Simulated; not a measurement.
**HfS2 (1T monolayer type, one sheet): Wannier functions and tight-binding models**

Program: an electronic-structure code. Level of theory: plane waves, PAW. These are calculated values, not measurements.

## Step 1: The starting structure

It takes space group P-3m1 (No. 164, trigonal). The conventional cell has a = 3.649 Å, b = 3.649 Å, c = 30.430 Å, α = 90.00°, β = 90.00°, γ = 120.00°. Around Hf (site symmetry -3m) lie 6 S at 2.55 Å. S (site symmetry 3m) has 3 Hf at 2.55 Å as nearest neighbours.

Structure file:

```cif
data_structure
_symmetry_space_group_name_H-M 'P 1'
_symmetry_Int_Tables_number 1
_cell_length_a 3.6490
_cell_length_b 3.6490
_cell_length_c 30.4303
_cell_angle_alpha 90.000
_cell_angle_beta 90.000
_cell_angle_gamma 120.000
_cell_volume 350.90
loop_
_atom_site_label
_atom_site_type_symbol
_atom_site_fract_x
_atom_site_fract_y
_atom_site_fract_z
_atom_site_occupancy
Hf1 Hf 0.00000 0.00000 0.29576 1
S1 S 0.33333 0.66667 0.34280 1
S2 S 0.66667 0.33333 0.24872 1
```

The cell was relaxed beforehand with r2SCAN; those runs aren't shown. The cell holds one sheet and vacuum, and is periodic in the plane alone.

## Step 2: PBE, anion s p, 6×6×1

input.yaml reads:

```yaml
crystal:
  lattice:
    - [3.6489762758, 0.0, 0.0]
    - [-1.8244881379, 3.1601061526, 0.0]
    - [0.0, 0.0, 30.4302746848]
  atoms:
    - { symbol: Hf, position: [0.0, 0.0, 0.2957580927] }
    - { symbol: S, position: [0.3333333333, 0.6666666667, 0.342801099] }
    - { symbol: S, position: [0.6666666667, 0.3333333333, 0.2487150864] }
  periodic: [true, true, false]
kpoints:
  mp_grid: { grid: [6, 6, 1] }
  band_path:
    path:
      - [0, 0, 0]
      - [0.5, 0, 0]
      - [0.3333333333333, 0.3333333333333, 0]
      - [0, 0, 0]
    npoints: 10
hamiltonian:
  xc: pbe
scf:
  occupations: { method: fixed }
  n_extra_bands: 6
output:
  forces: false
  stress: false
  eigenvalues: true
  wannier:
    kmesh: [6, 6, 1]
    projections: [{ species: S, l: s, shell: 3 }, { species: S, l: p, shell: 3 }]
    minimise: true
    write_hr: true
    conv_tol: 1.0e-08
    max_iter: 3000
```

The run is started by

```console
> dft run input.yaml --threads 4 --pin off --max-ram 5529MiB --backend cpu --events-out ev --progress --plain --runs-dir out
```

What time and memory should one allow on 4 threads of Arm Neoverse V2, shared host?

About 4.6 s, with a peak of 0.59 GiB.
